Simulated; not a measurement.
# PtS2 (1T monolayer type, one sheet): testing the settings of optics runs, part 2 of 2

Aim: run 3 optics inputs for PtS2 (1T monolayer type, one sheet) as typed, and read from each log whether it ends well.

Plane waves, PAW; the settings change from run to run, as each input shows; one sheet in a cell with vacuum, so ε is a mean over the cell's height; no spin-orbit coupling unless a run is so named. The steps go on from the part before.

## 4. Try 3

The input, input.yaml:

```yaml
crystal:
  lattice:
    - [3.5380032266, 0.0, 0.0]
    - [-1.7690016133, 3.0640006729, 0.0]
    - [0.0, 0.0, 29.6849614792]
  atoms:
    - { symbol: Pt, position: [0.0, 0.0, 0.3031838194] }
    - { symbol: S, position: [0.3333333333, 0.6666666667, 0.3449445073] }
    - { symbol: S, position: [0.6666666667, 0.3333333333, 0.2614231315] }
  periodic: [true, true, false]
kpoints:
  mp_grid: { grid: [6, 6, 1] }
hamiltonian:
  xc: r2scan
scf:
  occupations: { method: fixed }
output:
  optics:
    e_range: [2, 20]
    de: 0.2
    sigma: 0.03
    scissors: 1.5
    scheme: fermi_dirac
    bands: { spectra_wanted_up_to: 20 }
```

Started as:

```bash
$ dft run input.yaml --threads 2 --pin off --max-ram 20275MiB --backend cpu --events-out ev --progress --plain --runs-dir out
```

Log:

```text
Engine: dft, x86_64-unknown-linux-gnu
Pseudopotentials: kind: paw
Pseudopotential: Pt, paw, valence charge 18, recommended cutoff 500 eV (meta_gga), Pt.paw
Pseudopotential: S, paw, valence charge 6, recommended cutoff 500 eV (meta_gga), S.paw
Functional definition: r2SCAN
  parameter k0 = 0.174
  parameter k1 = 0.065
  parameter a1 = 4.9479
  exchange = r2scan_x(k0 = k0, k1 = k1, a1 = a1)
  correlation = r2scan_c
Crystal: 3 atoms, lattice volume = 321.798 Å³
Basis set: ecut = 500 eV, 8209 PW (Γ), exchange–correlation on 108×108×900 points (64 copies of the dense FFT grid, shifted against one another)
Bands: 19, of which v1, the nominal top of the filled ones, is band 15 counted from 1 (14 counted from 0)
Symmetry: 12 space group operations
Space group: P-3m1 (ITA 164), of the structure as read, at distance tolerance 6.9e-5 Å
k-points: 7 of 36
Non-local potential: Pt, projectors of the file, l = 0: 3, l = 1: 2, l = 2: 2, l = 3: 1
Non-local potential: S, projectors of the file, l = 0: 2, l = 1: 2, l = 2: 2
PAW form: soft (Blöchl's): semilocal exchange-correlation on the pseudo side does not see the compensation charge
PAW frozen core: Pt, regenerated for the run's functional (the file was generated under x = pbe(κ = 0.804, μ = 0.2195149727645171), c = pbe(β = 0.06672455060314922))
PAW frozen core: S, regenerated for the run's functional (the file was generated under x = pbe(κ = 0.804, μ = 0.2195149727645171), c = pbe(β = 0.06672455060314922))
PAW one-centre angular grid: Pt, 590 points (default); XC on 160 Gauss nodes
PAW one-centre angular grid: S, 302 points (default); XC on 160 Gauss nodes
Initial density: superposition of atomic densities (neutral atoms: chi_scale 0, normalization atom), corrected by the library's trained network
Initial wavefunctions: pseudopotential atomic-orbital guess
Functional: x = r2scan, c = r2scan; τ floored in thin density (d = 2e-4 eV/Å³)
SCF iter   1: F=—  HF=-14349.685981 eV  |F-HF|=—  |Δ(HF+E_count)|=         —  Δρ=3.78e-3  dr2=4.90e-2  dr2_τ=8.88e-2  ethr=1.77e-3  ⟨swp⟩=7.6  Hψ=831  notcnv=0  defer=14
preconditioner: auto → none  [insulator: Δε(μ)=2.267 eV  Ē_g=9.961 eV  n_scr=16 (ndim 8)  ℏωp=9.7 eV  f_vac=0.788  ε∞_Penn≈2.0]
SCF iter   2: F=—  HF=-14349.735325 eV  |F-HF|=—  |Δ(HF+E_count)|=   4.93e-2  Δρ=4.09e-3  dr2=8.07e-2  dr2_τ=1.02e-2  ethr=1.63e-4  ⟨swp⟩=4.4  Hψ=403  notcnv=0  defer=14
SCF iter   3: F=—  HF=-14349.721615 eV  |F-HF|=—  |Δ(HF+E_count)|=   1.37e-2  Δρ=1.33e-3  dr2=2.19e-3  dr2_τ=1.92e-4  ethr=1.63e-4  ⟨swp⟩=2.9  Hψ=224  notcnv=0  defer=14
SCF iter   4: F=—  HF=-14349.723062 eV  |F-HF|=—  |Δ(HF+E_count)|=   1.45e-3  Δρ=3.18e-4  dr2=5.57e-4  dr2_τ=4.13e-5  ethr=7.32e-6  ⟨swp⟩=3.4  Hψ=360  notcnv=0  defer=14
SCF iter   5: F=—  HF=-14349.722957 eV  |F-HF|=—  |Δ(HF+E_count)|=   1.05e-4  Δρ=8.02e-5  dr2=1.27e-5  dr2_τ=2.26e-6  ethr=1.86e-6  ⟨swp⟩=3.0  Hψ=264  notcnv=0  defer=14
SCF iter   6: F=—  HF=-14349.722958 eV  |F-HF|=—  |Δ(HF+E_count)|=   9.17e-7  Δρ=2.16e-5  dr2=9.73e-7  dr2_τ=2.12e-7  ethr=4.23e-8  ⟨swp⟩=3.3  Hψ=311  notcnv=0  defer=14
SCF iter   7: F=—  HF=-14349.722945 eV  |F-HF|=—  |Δ(HF+E_count)|=   1.23e-5  Δρ=3.85e-6  dr2=2.19e-8  dr2_τ=3.92e-9  ethr=3.24e-9  ⟨swp⟩=3.0  Hψ=290  notcnv=0  defer=14
SCF iter   8: F=—  HF=-14349.722945 eV  |F-HF|=—  |Δ(HF+E_count)|=   3.41e-8  Δρ=7.08e-7  dr2=6.62e-10  dr2_τ=1.14e-10  ethr=7.30e-11  ⟨swp⟩=3.4  Hψ=327  notcnv=0  defer=14
SCF iter   9: F=—  HF=-14349.722945 eV  |F-HF|=—  |Δ(HF+E_count)|=   2.29e-9  Δρ=8.96e-8  dr2=1.84e-11  dr2_τ=4.39e-12  ethr=2.21e-12  ⟨swp⟩=3.6  Hψ=338  notcnv=0  defer=14
SCF iter  10: F=-14349.722945 eV  HF=-14349.722945 eV  |F-HF|=1.27e-11  |Δ(HF+E_count)|=  1.22e-10  Δρ=1.27e-8  dr2=2.17e-13  dr2_τ=8.95e-14  ethr=1.00e-12  ⟨swp⟩=17.3  Hψ=885  notcnv=0
SCF 1 converged in 10 iterations: F = -14349.722945 eV  dr2 = 2.17e-13
NSCF: frozen V_eff on 7 k-points
Optics k sum: 0 of 7 k-points
[...]
NSCF: frozen V_eff on 1 k-points
NSCF: frozen V_eff on 1 k-points
NSCF: frozen V_eff on 1 k-points
output.optics: what the bands over the 87 summed would add to eps1, eps2 and the energy-loss function is held between a lower and an upper bound (7 Lanczos steps). eps1, eps2 and their loss function (loss_summed_bands) are given on every row as the summed bands alone make them. Along an axis, on a row where the two bounds hold the loss function to about 1 % of the greater of itself and 0.5 % of |1/eps|, its cell (loss_completed) is given, with the completed eps1 and eps2 that it is formed of (a cell that is left empty reads nan in the table and null in the record). The two bounds hold it so along every axis on all 91 rows up to 20.000 eV. The run works to bound the rows up to 20.000 eV and no higher ones: a peak of the loss function over that energy may be left empty with no warning. To have the run work for it, set output.optics.bands.spectra_wanted_up_to to a higher energy. perfect_screening_sum, loss_f_sum_n_eff and, beside carriers, perfect_screening_limit are those of loss_summed_bands: over the bounded function the two sums would run over rows that are not all bounded, and lack what the bands left out lay past the top of the energy grid. Bounded is said of the bands left out alone, which are those that the basis at basis.ecutwfc holds: it says nothing of that cutoff, of the k-point mesh, of what the sum inside its cells errs by (eps2_relative_error), of the factors of all_electron_strengths, nor of how far the SCF is converged. The bands left out are taken at the k-points, and what their mean over the points' cells stands off that by is in neither bound: the run's estimate of it, which the test of a row counts in, is 0.08 % of |eps| at the most among the values given; where the mean stood off by over 0.5 % the points' spread read 0.1 to 3 times that
SCF converged after 10 iterations
Free energy (F): -14349.722945 eV
Harris-Foulkes:  -14349.722945 eV  (|F-HF|=1.27e-11)
Internal energy: -14349.722945 eV  (E = F + TS)
E sigma→0 (E₀):  -14349.722945 eV
Fermi energy:    -6.662838 eV
--- Per-component energies (eV) ---
  E_band       = -834.222571
  E_kinetic    = 848.897101
  E_local      = -50139.393096  (includes V_loc(G=0)·N_el)
  E_nonlocal   = 256.562917
  E_hartree    = 24500.911988
  E_xc         = -432.953517
  E_vxc        = -526.205525  (∫ρ·V_xc dr)
  E_paw        = -10697.873915  (= ΣΔE_a)
  E_vpaw       = -306.735340  (= ΣTr[D̂ρ^β])
  E_aug_tail   = 0.000155  (compensation charges beyond the density's cutoff)
  E_vtau       = 30.827279  (kinetic-family band-sum trace: ∫τ·v_τ [+ j·A + Jᵃ·Aᵃ] dr)
  E_ewald      = 21314.576449
  E_core_change = -0.451028  (= ΣΔE_core)
  E_smearing   = -0.000000  (= −TS)
  E_closure    = 0.000000  (closes the sum)
  Σ components = -14349.722945   (vs F -14349.722945, Δ=0.00e0)
--- Band table (eV; the first three rows and the last of 7) ---
  k-point 0: bands = ["-107.2923", "-60.8941", "-60.8941", "-60.8072", "-21.3088", "-18.9941", "-12.4093", "-12.4093", "-12.1262", "-9.6966", "-9.6966", "-7.5007", "-7.3476", "-6.8880", "-6.8880", "-3.1551", "-3.1551", "-0.4268", "-0.2336"]
  k-point 1: bands = ["-107.2922", "-60.9002", "-60.8956", "-60.8064", "-20.9519", "-19.0739", "-12.3648", "-12.1956", "-11.7997", "-10.2644", "-9.9253", "-8.4352", "-6.9414", "-6.8320", "-6.6853", "-4.3358", "-3.5002", "0.2382", "0.3594"]
  k-point 2: bands = ["-107.2919", "-60.9125", "-60.8987", "-60.8048", "-20.1022", "-19.2202", "-12.4890", "-11.8728", "-11.5053", "-10.8076", "-9.8502", "-8.8548", "-7.8535", "-7.5138", "-7.1192", "-4.2150", "-3.5415", "-0.4137", "1.4102"]
  k-point 6: bands = ["-107.2918", "-60.9114", "-60.9114", "-60.8035", "-19.3010", "-19.3010", "-12.2087", "-12.0126", "-12.0126", "-10.2173", "-10.2173", "-9.2855", "-9.0086", "-7.4118", "-7.4118", "-4.2471", "-4.2471", "0.7365", "3.0296"]
```

Run time: 38 s. Hardware: 2 threads of AMD EPYC 7R13 (Zen 3), shared host; peak memory 1.6 GiB.

optics.tsv begins:

```
# eps_inf(xx yy zz) = 2.705191 2.705191 1.946557
# eps_inf_bands = all
# eps_inf_summed_bands(xx yy zz) = 2.688431 2.688431 1.929211
# eps_inf_completed(xx yy zz) = 2.705191 2.705191 1.946557
# eps2_relative_error = 0.0032
# eps_inf_relative_error = 0.0040
# f_sum_n_eff(xx yy zz) = 21.325937 21.325937 21.132187 of n_electrons = 30.000000
# n_bands = 87
# n_bands_set_by = photon_energy
# valid_up_to_ev = 27.114300
# least_direct_gap_ev = 2.341258e0 at k(fractional) = 0.166667 0.166667 0.000000, k_point = 4, channel = 0, bands = 14 15 (counted from 0)
```

The dielectric function from optics.tsv (yy equals xx), one row in 6 (narrow peaks fall between the rows):

```csv
E (eV),ε₂ xx,ε₂ zz,ε₁ xx,ε₁ zz
3.00,0.00,0.00,3.85,2.28
4.20,4.81,0.81,1.14,2.37
5.40,1.67,0.80,0.46,1.52
6.60,0.79,0.11,0.21,1.52
7.80,0.32,1.92,1.23,2.70
9.00,1.79,1.68,0.79,1.19
10.20,0.63,0.61,0.33,0.80
11.40,0.43,0.42,0.69,0.95
12.60,0.56,0.84,0.93,1.16
13.80,0.72,1.18,1.00,1.19
15.00,0.75,0.78,0.46,0.47
16.20,0.39,0.43,0.54,0.52
17.40,0.30,0.42,0.56,0.64
18.60,0.16,0.23,0.59,0.59
19.80,0.14,0.15,0.67,0.65
```

Tallest peaks of ε₂ (mean of the periodic axes): 6.6 at 3.80 eV, 4.2 at 4.80 eV, 2.0 at 5.60 eV.

## 5. How the runs ended

This closing draws on all 2 parts.

```tsv
try	settings	ended	result	time
1	r2SCAN, 6×6×1, fermi-dirac width 0.4 eV, scissors 1 eV	converged	ε∞ 2.92 (xx, yy), 2.04 (zz); tallest peak of ε₂: 3.3 at 4.00 eV	14 s
2	PBE, 6×6×1, gaussian width 0.03 eV, scissors 0.3 eV	converged	ε∞ 3.44 (xx, yy), 2.25 (zz); tallest peak of ε₂: 23.9 at 2.40 eV	12 s
3	r2SCAN, 6×6×1, fermi-dirac width 0.03 eV, scissors 1.5 eV	converged	ε∞ 2.71 (xx, yy), 1.95 (zz); tallest peak of ε₂: 6.6 at 3.80 eV	38 s
```

In words: 3 converged. Among the runs without a faulty setting ε∞ spans 2.71 (r2SCAN, scissors 1.5 eV) to 3.44 (PBE, scissors 0.3 eV); the bands summed and other settings may differ too, as the inputs show. For a sheet, ε refers to the whole height of the cell: in the plane ε − 1 falls as one over that height. These numbers test the settings; they aren't properties of the solid.
